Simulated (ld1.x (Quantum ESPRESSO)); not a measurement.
# Tantalum: generating and testing a TM potential

Do these settings give a usable potential? It is generated, then checked for transferability, scattering, ghosts and hardness.

Method: ld1.x (Quantum ESPRESSO) 7.5, PBE, scalar-relativistic.

**1. The design**

The settings as typed:

- element: tantalum (Ta, Z = 73)
- type: norm-conserving Troullier–Martins (Kleinman–Bylander form)
- frozen core: [Xe]
- valence charge: 19
- reference configuration: 4f14 5d3 6s2 6p0
- partial waves: 6s (bound): rc 2.30 bohr; 6p (bound, empty): rc 3.55 bohr; 5d (bound): rc 2.10 bohr; 4f (bound): rc 0.60 bohr
- local potential: all-electron potential smoothed inside 2.15 bohr (lloc = -1)
- core correction: Bessel-smoothed model core inside 0.50 bohr

The outer shells as boxes (Hund's rule for the drawing; the calculation is spin-unpolarised):

```
[Xe] core
4f [↑↓][↑↓][↑↓][↑↓][↑↓][↑↓][↑↓]
5d [↑ ][↑ ][↑ ][  ][  ]
6s [↑↓]
6p [  ][  ][  ]
```

The nodes and maxima of the atom's own shells, from an earlier all-electron run, set the scale for the radii.

All-electron outer shells of the reference configuration (PBE, scalar-relativistic, ld1.x):

| shell | level (eV) | outermost node (bohr) | outermost maximum (bohr) |
| --- | --- | --- | --- |
| 5s | -73.00 | 0.54 | 0.98 |
| 5p | -39.40 | 0.58 | 1.13 |
| 4f | -24.70 | – | 0.44 |
| 6s | -5.44 | 1.32 | 2.78 |
| 5d | -3.59 | 0.65 | 1.58 |
| 6p | -1.39 | 1.60 | 3.89 |

**2. Generating the potential**

Input file Ta.in:

```
 &input
   title='Ta', zed=73., rel=1, dft='PBE', iswitch=3,
   config='[Xe] 4f14 5d3 6s2 6p0',
   nld=4, rlderiv=3.85, eminld=-4.0, emaxld=5.0, deld=0.02
 /
 &inputp
   pseudotype=2, tm=.true., lloc=-1, rcloc=2.15,
   nlcc=.true., new_core_ps=.true., rcore=0.50,
   file_pseudopw='Ta.UPF', file_wfcaegen='ae.wfc', file_wfcncgen='nc.wfc', file_beta='beta', file_chi='chi'
 /
4
6S  1  0   2.00   0.00  2.30  2.30  0.0
6P  2  1   0.00   0.00  3.55  3.55  0.0
5D  3  2   3.00   0.00  2.10  2.10  0.0
4F  4  3  14.00   0.00  0.60  0.60  0.0
 &test
   configts(1)='4f14 5d3 6s2 6p0'
 /
```

Launch:

```console
$ ld1.x < Ta.in > Ta.out
```

The output, Ta.out (without the banner and most projector matrices):

```text
     Program LD1 v.7.5
     --------------------------- All-electron run ----------------------------

     Ta
     scalar relativistic calculation

     atomic number is 73.00
     dft =PBE   lsd =0 sic =0 latt =0  beta=0.20 tr2=1.0E-14
     Exchange-correlation= PBE
                           (   1   4   3   4   0   0   0)
     mesh =1273 r(mesh) = 100.43799 a.u. xmin = -7.00 dx = 0.01250
     1 Ry =  13.60569312 eV, c = 137.03599908

     n l     nl                  e(Ry)          e(Ha)          e(eV)
     1 0     1S 1( 2.00)     -4951.7605     -2475.8802    -67372.1337
     2 0     2S 1( 2.00)      -850.7551      -425.3776    -11575.1131
     2 1     2P 1( 6.00)      -745.4767      -372.7383    -10142.7271
     3 0     3S 1( 2.00)      -194.8940       -97.4470     -2651.6676
     3 1     3P 1( 6.00)      -163.5864       -81.7932     -2225.7059
     4 0     4S 1( 2.00)       -39.7359       -19.8680      -540.6347
     4 1     4P 1( 6.00)       -29.4680       -14.7340      -400.9329
     3 2     3D 1(10.00)      -127.0809       -63.5405     -1729.0238
     5 0     5S 1( 2.00)        -5.3656        -2.6828       -73.0021
     5 1     5P 1( 6.00)        -2.8957        -1.4479       -39.3986
     4 2     4D 1(10.00)       -16.3309        -8.1655      -222.1936
     4 3     4F 1(14.00)        -1.8157        -0.9079       -24.7045
     5 2     5D 1( 3.00)        -0.2639        -0.1320        -3.5906
     6 0     6S 1( 2.00)        -0.4000        -0.2000        -5.4422
     6 1     6P 1( 0.00)        -0.1023        -0.0511        -1.3912

     final scf error:  1.8E-15 reached in  29 iterations

     Etot =  -31209.127620 Ry,  -15604.563810 Ha, -424621.813034 eV

     Ekin =   34296.311234 Ry,   17148.155617 Ha,  466625.085903 eV
     Encl =  -77083.937461 Ry,  -38541.968731 Ha,-1048780.397810 eV
     Eh   =   12208.679052 Ry,    6104.339526 Ha,  166107.540615 eV
     Exc  =    -630.180445 Ry,    -315.090222 Ha,   -8574.041741 eV

     normalization and overlap integrals

     s(1S/1S) =  1.000000  <r> =   0.0187  <r2> =    0.0005  r(max) =   0.0116
     s(2S/2S) =  1.000000  <r> =   0.0789  <r2> =    0.0074  r(max) =   0.0670
     s(2P/2P) =  1.000000  <r> =   0.0706  <r2> =    0.0061  r(max) =   0.0549
     s(3S/3S) =  1.000000  <r> =   0.2048  <r2> =    0.0479  r(max) =   0.1891
     s(3P/3P) =  1.000000  <r> =   0.2049  <r2> =    0.0487  r(max) =   0.1868
     s(4S/4S) =  1.000000  <r> =   0.4587  <r2> =    0.2376  r(max) =   0.4262
     s(4P/4P) =  1.000000  <r> =   0.4877  <r2> =    0.2706  r(max) =   0.4480
     s(3D/3D) =  1.000000  <r> =   0.1856  <r2> =    0.0404  r(max) =   0.1529
     s(5S/5S) =  1.000000  <r> =   1.1000  <r2> =    1.3609  r(max) =   0.9847
     s(5P/5P) =  1.000000  <r> =   1.2940  <r2> =    1.9028  r(max) =   1.1298
     s(4D/4D) =  1.000000  <r> =   0.5231  <r2> =    0.3173  r(max) =   0.4593
     s(4F/4F) =  1.000000  <r> =   0.6395  <r2> =    0.5210  r(max) =   0.4424
     s(5D/5D) =  1.000000  <r> =   2.2575  <r2> =    6.3202  r(max) =   1.5833
     s(6S/6S) =  1.000000  <r> =   3.2994  <r2> =   12.4368  r(max) =   2.7789
     s(6P/6P) =  1.000000  <r> =   4.9596  <r2> =   28.8401  r(max) =   3.8944

     ------------------------ End of All-electron run ------------------------

     --------------------- Generating NC pseudopotential ---------------------

      Generating local potential from pseudized AE potential:
      Matching radius rcloc =   2.1500

      Local pseudo, rcloc= 2.137 Estimated cut-off energy=     5.47 Ry

      Computing core charge for nlcc:

       r > 0.50 : true rho core
      Core charge pseudized with two Bessel functions
      Integrated core pseudo-charge :  32.67

      Wfc   6S  rcut= 2.304  Using Troullier-Martins method

      Wfc   6P  rcut= 3.524  Using Troullier-Martins method

      Wfc   5D  rcut= 2.085  Using Troullier-Martins method

      Wfc   4F  rcut= 0.597  Using Troullier-Martins method

     ------------------- End of pseudopotential generation -------------------

     [... the all-electron block is printed once more ...]


     Computing logarithmic derivative in   3.87022
     Computing logarithmic derivative in   3.87022
     Computing the partial wave expansion
     R is outside the sphere for l=    0 j= 0.00
     R is outside the sphere for l=    1 j= 0.00
     R is outside the sphere for l=    2 j= 0.00
     R is outside the sphere for l=    3 j= 0.00

     ---------------------- Testing the pseudopotential ----------------------

     Ta
     scalar relativistic calculation

     atomic number is 73.00   valence charge is 19.00
     dft =PBE   lsd =0 sic =0 latt =0  beta=0.20 tr2=1.0E-14
     mesh =1273 r(mesh) = 100.43799 xmin = -7.00 dx = 0.01250

     n l     nl             e AE (Ry)        e PS (Ry)    De AE-PS (Ry)
     4 3     4F   1(14.00)       -1.81574       -1.81431       -0.00143
     3 2     5D   1( 3.00)       -0.26390       -0.26390       -0.00000
     1 0     6S   1( 2.00)       -0.40000       -0.40000       -0.00000
     2 1     6P   1( 0.00)       -0.10225       -0.10225       -0.00000

     eps = 1.3E-15  iter = 13

     Etot =  -31209.127620 Ry,  -15604.563810 Ha, -424621.813034 eV
     Etotps =  -497.453915 Ry,    -248.726957 Ha,   -6768.205308 eV

     Ekin =     898.729731 Ry,     449.364866 Ha,   12227.840923 eV
     Encl =    -772.505861 Ry,    -386.252931 Ha,  -10510.477682 eV
     Ehrt =     355.852559 Ry,     177.926279 Ha,    4841.620708 eV
     Ecxc =    -188.171359 Ry,     -94.085679 Ha,   -2560.201762 eV
     (Ecc =    -119.108737 Ry,     -59.554368 Ha,   -1620.556920 eV)
     Epseu=    -791.358985 Ry,    -395.679492 Ha,  -10766.987495 eV

     ---------------------- End of pseudopotential test ----------------------
```

Wall time 2.4 s (1 thread of Neoverse-V1, shared host). (Generation and the later configuration tests together.)

Partial waves on a coarse radial grid (AE all-electron, PS pseudo):

```
r (bohr)   4f AE   4f PS    6p AE   6p PS
   0.178  0.5503  0.3772  -0.0645  0.0016
   0.355  1.2072  1.2685   0.1110  0.0062
   0.533  1.2230  1.2237   0.0338  0.0141
   0.710  1.0066  1.0066  -0.1082  0.0254
   0.888  0.7739  0.7739  -0.1863  0.0404
   1.065  0.5821  0.5821  -0.1919  0.0592
   1.243  0.4332  0.4332  -0.1482  0.0824
   1.420  0.3221  0.3221  -0.0787  0.1098
   1.598  0.2393  0.2393   0.0013  0.1417
   1.775  0.1786  0.1786   0.0811  0.1775
   1.953  0.1335  0.1335   0.1563  0.2168
   2.130  0.1003  0.1003   0.2235  0.2580
   2.308  0.0756  0.0756   0.2825  0.2999
   2.485  0.0573  0.0573   0.3326  0.3401
   2.662  0.0436  0.0436   0.3744  0.3770
   2.840  0.0332  0.0332   0.4085  0.4092
   3.018  0.0254  0.0254   0.4355  0.4356
   3.195  0.0195  0.0195   0.4558  0.4558
   3.373  0.0150  0.0150   0.4704  0.4704
   3.550  0.0115  0.0115   0.4798  0.4798
   3.728  0.0089  0.0089   0.4849  0.4849
   3.905  0.0068  0.0068   0.4860  0.4860
   4.083  0.0053  0.0053   0.4840  0.4840
   4.260  0.0041  0.0041   0.4793  0.4793
   4.438  0.0032  0.0032   0.4723  0.4723
   4.615  0.0025  0.0025   0.4637  0.4637
```

(Part 1 of 2 ends here.)
